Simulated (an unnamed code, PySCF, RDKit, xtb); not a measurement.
# Which structure has the formula CH3Se−?, part 2 of 2

Task: start from the formula CH3Se− (charge -1), draw up candidate structures, narrow them down in stages, and characterise the one that lies lowest at 200 K.

xtb, the unnamed code and PySCF; isolated molecules. Earlier steps stand in the parts before.

## Step 13: Frequencies after a tight-binding relaxation (GFN2-xTB)

Contents of start.xyz:

```xyz
5
c796a
C     -1.901561     1.632437     0.098923
Se    -3.013326     2.791825     1.263703
H     -2.298153     0.604309     0.069850
H     -0.862790     1.584032     0.464697
H     -1.878744     2.015496    -0.934481
```

On the command line:

```sh
$ xtb start.xyz --gfn 2 --ohess tight --chrg -1
```

Log, cut to the lines that bear on the results:

```text
* xtb version 6.7.1
[...]
          :  # basis functions                  17          :
[...]
          :  # electrons                        14          :
[...]
          :  Hamiltonian                  GFN2-xTB          :
[...]
          :  net charge                         -1          :
          :  unpaired electrons                  0          :
[...]
   *** convergence criteria satisfied after 10 iterations ***
[...]
   *** GEOMETRY OPTIMIZATION CONVERGED AFTER 4 ITERATIONS ***
[...]
   *** convergence criteria satisfied after 3 iterations ***
[...]
         ::                     SUMMARY                     ::
         :::::::::::::::::::::::::::::::::::::::::::::::::::::
         :: total energy              -7.079902549498 Eh    ::
         :: gradient norm              0.000153207234 Eh/a0 ::
         :: HOMO-LUMO gap              5.070284865415 eV    ::
         ::.................................................::
         :: SCC energy                -7.136620219577 Eh    ::
         :: -> isotropic ES            0.114062105776 Eh    ::
         :: -> anisotropic ES          0.002546093384 Eh    ::
         :: -> anisotropic XC          0.003984481400 Eh    ::
         :: -> dispersion             -0.001807942915 Eh    ::
         :: repulsion energy           0.056717670079 Eh    ::
         :: add. restraining           0.000000000000 Eh    ::
         :: total charge              -1.000000000000 e     ::
         :::::::::::::::::::::::::::::::::::::::::::::::::::::
[...]
         7        2.0000           -0.1791278              -4.8743 (HOMO)
         8                          0.0072017               0.1960 (LUMO)
[...]
     #   Z          covCN         q      C6AA      α(0)
     1   6          3.743     0.082    19.291     6.266
     2  34          0.970    -1.070   264.740    28.514
     3   1          0.925    -0.004     3.124     2.764
     4   1          0.925    -0.004     3.124     2.764
     5   1          0.925    -0.004     3.124     2.764
[...]
          | TOTAL ENERGY               -7.079902549498 Eh   |
          | TOTAL ENTHALPY             -7.040202847807 Eh   |
          | TOTAL FREE ENERGY          -7.068135395802 Eh   |
          | GRADIENT NORM               0.000153211075 Eh/α |
[...]
```

## Step 14: Electronic excitations (TD-B3LYP/def2-SVPD)

An in-house driver calls PySCF's response routines at TD-B3LYP/def2-SVPD; it has no typed input.

Log:

```text
coarse grid: 19928 points
cycle   1  E = -2441.1514589109  dE = -1.005e+00  |g| = 3.711e-01  |ddm| = 2.332e+00
cycle   2  E = -2441.0882987457  dE =  6.316e-02  |g| = 5.889e-01  |ddm| = 1.812e+00
cycle   3  E = -2441.2185914111  dE = -1.303e-01  |g| = 7.532e-02  |ddm| = 1.096e+00
cycle   4  E = -2441.2191305063  dE = -5.391e-04  |g| = 1.093e-02  |ddm| = 5.401e-02
cycle   5  E = -2441.2191404907  dE = -9.984e-06  |g| = 6.352e-03  |ddm| = 2.253e-02
cycle   6  E = -2441.2191517661  dE = -1.128e-05  |g| = 1.182e-03  |ddm| = 8.074e-03
cycle   7  E = -2441.2191523021  dE = -5.360e-07  |g| = 2.123e-04  |ddm| = 1.734e-03
final grid: 40400 points
cycle   8  E = -2441.2191342972  dE = -6.778e-09  |g| = 2.429e-04  |ddm| = 1.722e-03
cycle   9  E = -2441.2191342864  dE =  1.083e-08  |g| = 3.376e-04  |ddm| = 8.820e-04
cycle  10  E = -2441.2191343164  dE = -3.003e-08  |g| = 2.446e-05  |ddm| = 4.610e-04
cycle  11  E = -2441.2191343166  dE = -1.855e-10  |g| = 2.344e-06  |ddm| = 3.290e-05
converged SCF energy = -2441.2191343166

Static polarisability (au): isotropic 72.008, principal 71.213 71.214 73.598

Singlet excitations
state   eV       nm        f      main configurations
  1   2.9844    415.4   0.00004   H-1->L 0.98
  2   2.9844    415.4   0.00004   H->L 0.98
  3   3.6882    336.2   0.09893   H-1->L+1 0.52, H->L+1 0.47
  4   3.6882    336.2   0.09893   H->L+1 0.52, H-1->L+1 0.47
  5   3.9883    310.9   0.00053   H-1->L+2 0.46, H->L+3 0.46
  6   3.9884    310.9   0.00053   H->L+2 0.46, H-1->L+3 0.46
  7   4.0292    307.7   0.00000   H->L+3 0.38, H-1->L+2 0.38, H-1->L+3 0.12
  8   4.5073    275.1   0.05184   H->L+2 0.36, H-1->L+3 0.36, H->L+3 0.12

Triplet excitations (Tamm-Dancoff, eV): 2.8518 2.8518 3.4752
```

The roots found:

| excited state | energy (eV) | strength |
| --- | --- | --- |
| 1 | 2.984 | 0.0000 |
| 2 | 2.984 | 0.0000 |
| 3 | 3.688 | 0.0989 |
| 4 | 3.688 | 0.0989 |
| 5 | 3.988 | 0.0005 |
| 6 | 3.988 | 0.0005 |
| 7 | 4.029 | 0.0000 |
| 8 | 4.507 | 0.0518 |

## Step 15: NMR shieldings (GIAO PBE0/pcSseg-1)

An in-house driver calls PySCF's response routines at GIAO PBE0/pcSseg-1; it has no typed input.

Log:

```text
coarse grid: 19928 points
cycle   1  E = -2440.8326257173  dE = -1.126e+00  |g| = 6.592e-01  |ddm| = 1.982e+00
cycle   2  E = -2440.8636094236  dE = -3.098e-02  |g| = 2.813e-01  |ddm| = 1.168e+00
cycle   3  E = -2440.8808577267  dE = -1.725e-02  |g| = 1.170e-01  |ddm| = 5.231e-01
cycle   4  E = -2440.8836708719  dE = -2.813e-03  |g| = 2.556e-02  |ddm| = 1.091e-01
cycle   5  E = -2440.8838318524  dE = -1.610e-04  |g| = 1.228e-02  |ddm| = 4.167e-02
cycle   6  E = -2440.8838617878  dE = -2.994e-05  |g| = 5.989e-04  |ddm| = 1.353e-02
cycle   7  E = -2440.8838618485  dE = -6.067e-08  |g| = 1.277e-04  |ddm| = 8.631e-04
final grid: 40400 points
cycle   8  E = -2440.8838259878  dE = -7.341e-09  |g| = 1.116e-04  |ddm| = 4.197e-04
cycle   9  E = -2440.8838259884  dE = -6.135e-10  |g| = 1.105e-04  |ddm| = 2.213e-04
cycle  10  E = -2440.8838259904  dE = -1.935e-09  |g| = 1.353e-05  |ddm| = 9.359e-05
cycle  11  E = -2440.8838259904  dE = -5.548e-11  |g| = 4.411e-06  |ddm| = 1.258e-05
converged SCF energy = -2440.8838259904

GIAO shielding tensors (ppm)
atom      isotropic    diamagn.    paramagn.     s11        s22        s33       span
  0 C      175.624     246.477     -70.853    169.263    169.264    188.346     19.083
  1 Se    1969.749    2997.653   -1027.905   1503.668   1503.671   2901.907   1398.239
  2 H       29.924      30.391      -0.467     22.827     28.154     38.792     15.965
  3 H       29.924      30.834      -0.910     22.826     28.154     38.792     15.965
  4 H       29.924      29.819       0.106     22.827     28.154     38.792     15.965
```

Isotropic shieldings, averaged over atoms that the bond graph makes equivalent (absolute, not shifts; non-relativistic, which misses 10 ppm and more beside bromine and heavier atoms):

| atoms | shielding (ppm) |
| --- | --- |
| C1 | 175.6 |
| Se2 | 1969.7 |
| H3, H4, H5 | 29.92 |

## Step 16: One electron fewer at the same geometry (PBE0/def2-TZVPD)

Contents of input.yaml:

```yaml
crystal:
  periodic: [false, false, false]
  atoms:
    - {symbol: C, position_ang: [-1.901561, 1.632437, 0.098923]}
    - {symbol: Se, position_ang: [-3.013326, 2.791825, 1.263703]}
    - {symbol: H, position_ang: [-2.298153, 0.604309, 0.069850]}
    - {symbol: H, position_ang: [-0.862790, 1.584032, 0.464697]}
    - {symbol: H, position_ang: [-1.878744, 2.015496, -0.934481]}
basis:
  gaussian:
    orbitals: def2-TZVPD
magnetization:
  spin_polarized: true
  initial_magnetization: 1
hamiltonian:
  xc: {name: PBE0}
```

On the command line:

```sh
$ dft run input.yaml --threads 1 --pin off --max-ram 2610MiB --events-out events.jsonl --progress --plain --runs-dir runs
```

Log:

```text
Warning: RAYON_NUM_THREADS=1 ignored (pool sized by the plan → 1); use --threads N
Functional definition: PBE0
  name "PBE0"
  parameter a = 0.25
  parameter kappa = 0.804
  parameter beta = 0.06672455060314922
  exchange = (1 - a)*pbe_x(kappa = kappa, mu = beta*pi^2/3) + a*exact_x
  correlation = pbe_c(beta = beta)
780 factors; their error is unknown
mean field evaluation 1: about -66421.4085 eV, gradient 3.1e1 eV
mean field evaluation 2: about -66417.4005 eV, gradient 3.9e1 eV
mean field evaluation 4: about -66425.6542 eV, gradient 1.3e0 eV
mean field evaluation 8: about -66425.9441 eV, gradient 4.5e-2 eV
mean field evaluation 16: about -66425.9441 eV, gradient 3.6e-5 eV
mean field evaluation 32: about -66425.9441 eV, gradient 2.8e-4 eV
mean field -66425.94413267 eV, -2441.1084217536 hartree, gradient 4.9e-6 eV, S^2 0.754222; 3 other end points of the search recorded, 0 dependent functions left out
reference -66425.94416733 eV, -2441.1084230271 hartree; 22, 21 occupied and 99, 100 virtual orbitals, 780 factors
Total energy: -66425.94416733 eV, -2441.1084230271 hartree
```

Wall time 66 s (1 thread of Arm Neoverse V2, shared host).

Difference from the parent: 1.84 eV.

## Step 17: The triplet at the same geometry (PBE0/def2-TZVPD)

Edit input.yaml of step 16 so:

```diff
@@ -13,3 +13,4 @@
   spin_polarized: true
-  initial_magnetization: 1
+  initial_magnetization: 2
+total_charge: -1
 hamiltonian:
```

On the command line:

```sh
$ dft run input.yaml --threads 1 --pin off --max-ram 2610MiB --events-out events.jsonl --progress --plain --runs-dir runs
```

Log, cut to the lines that bear on the results:

```text
Warning: RAYON_NUM_THREADS=1 ignored (pool sized by the plan → 1); use --threads N
Functional definition: PBE0
  name "PBE0"
[...]
780 factors; their error is unknown
[...]
mean field -66425.04907568 eV, -2441.0755290160 hartree, gradient 8.8e-6 eV, S^2 2.003894; 11 other end points of the search recorded, 0 dependent functions left out
reference -66425.04910409 eV, -2441.0755300598 hartree; 23, 21 occupied and 98, 100 virtual orbitals, 780 factors
Total energy: -66425.04910409 eV, -2441.0755300598 hartree
```

Wall time 57 s (1 thread of Arm Neoverse V2, shared host); peak memory 0.41 GiB.

It lies 2.74 eV above the singlet.

## Step 18: Stability of the closed-shell solution (PBE0/def2-SVP)

Edit start.xyz of step 13 so:

```diff
@@ -1,3 +1,3 @@
 5
-c796a
+
 C     -1.901561     1.632437     0.098923
```

Contents of job.py:

```python
from pyscf import gto, dft

mol = gto.M(
    atom='start.xyz',
    charge=-1,
    basis='def2-svp',
    verbose=3,
    max_memory=1860,
)

mf = dft.RKS(mol)
mf.xc = 'pbe0'
mf = mf.density_fit(auxbasis='def2-universal-jkfit')
mf.grids.level = 3
mf.max_cycle = 100
mf.kernel()
if not mf.converged:
    mf = mf.newton().run(mf.mo_coeff, mf.mo_occ)

e_final = mf.e_tot
print('E(%s) = %.9f' % ('PBE0', e_final))
mo_i, mo_e, stable_i, stable_e = mf.stability(internal=True, external=True, return_status=True)
print('stable: internal', stable_i, 'external', stable_e)
```

On the command line:

```sh
$ OMP_NUM_THREADS=1 python job.py
```

Log:

```text
converged SCF energy = -2440.81659397497
E(PBE0) = -2440.816593975
<class 'pyscf.df.df_jk.DFRKS'> wavefunction is stable in the internal stability analysis
<class 'pyscf.df.df_jk.DFRKS'> wavefunction is stable in the real -> complex stability analysis
<class 'pyscf.df.df_jk.DFRKS'> wavefunction is stable in the RHF/RKS -> UHF/UKS stability analysis
stable: internal True external True
```

## Step 19: Summary of results

The summary covers parts 1 to 2.

| quantity | value |
| --- | --- |
| lowest structure found | C[Se-], singlet, C3v |
| next finalist | [CH2-][SeH], singlet, 42.8 kcal/mol higher in G |
| share at equilibrium, among the finalists | 100.0 % |
| funnel | 12 starts, 6 minima at GFN2-xTB, 7 screening runs, 3 relaxed, 3 ranked |
| harmonic wavenumbers, lowest and highest (r2SCAN-D4/def2-SVPD) | 578 and 3069 cm⁻¹ |
| rotational constants, same geometry | 5.266, 0.3023 cm⁻¹ |
| HOMO energy (PBE0/def2-TZVPD) | 0.13 eV |
| LUMO energy (PBE0/def2-TZVPD) | 3.92 eV |
| HOMO–LUMO gap (to an unbound level, set by the basis) (PBE0/def2-TZVPD) | 3.79 eV |
| lowest excitation (TD-B3LYP/def2-SVPD) | 2.98 eV (f = 0.000) |
| lowest triplet excitation, same level, Tamm-Dancoff | 2.85 eV |
| vertical detachment energy | 1.84 eV |
| vertical triplet less singlet | +2.74 eV |

In words: `C[Se-]` comes out lowest. Among the finalists first place is clear (42.8 kcal/mol); structures outside the list aren't covered. GFN2-xTB, HF/STO-3G, r2SCAN-D4/def2-SVPD, r2SCAN-D4/def2-SVPD, relaxed, HF/def2-TZVPPD and MP2/def2-TZVPPD already put its bonding pattern lowest among the structures in one piece. In an anion, excitations above the detachment energy lie in the continuum and hang on the basis, so they needn't be bound states. The search is not exhaustive (a finite list of starts, one conformer a finalist), so a lower isomer can't be ruled out.
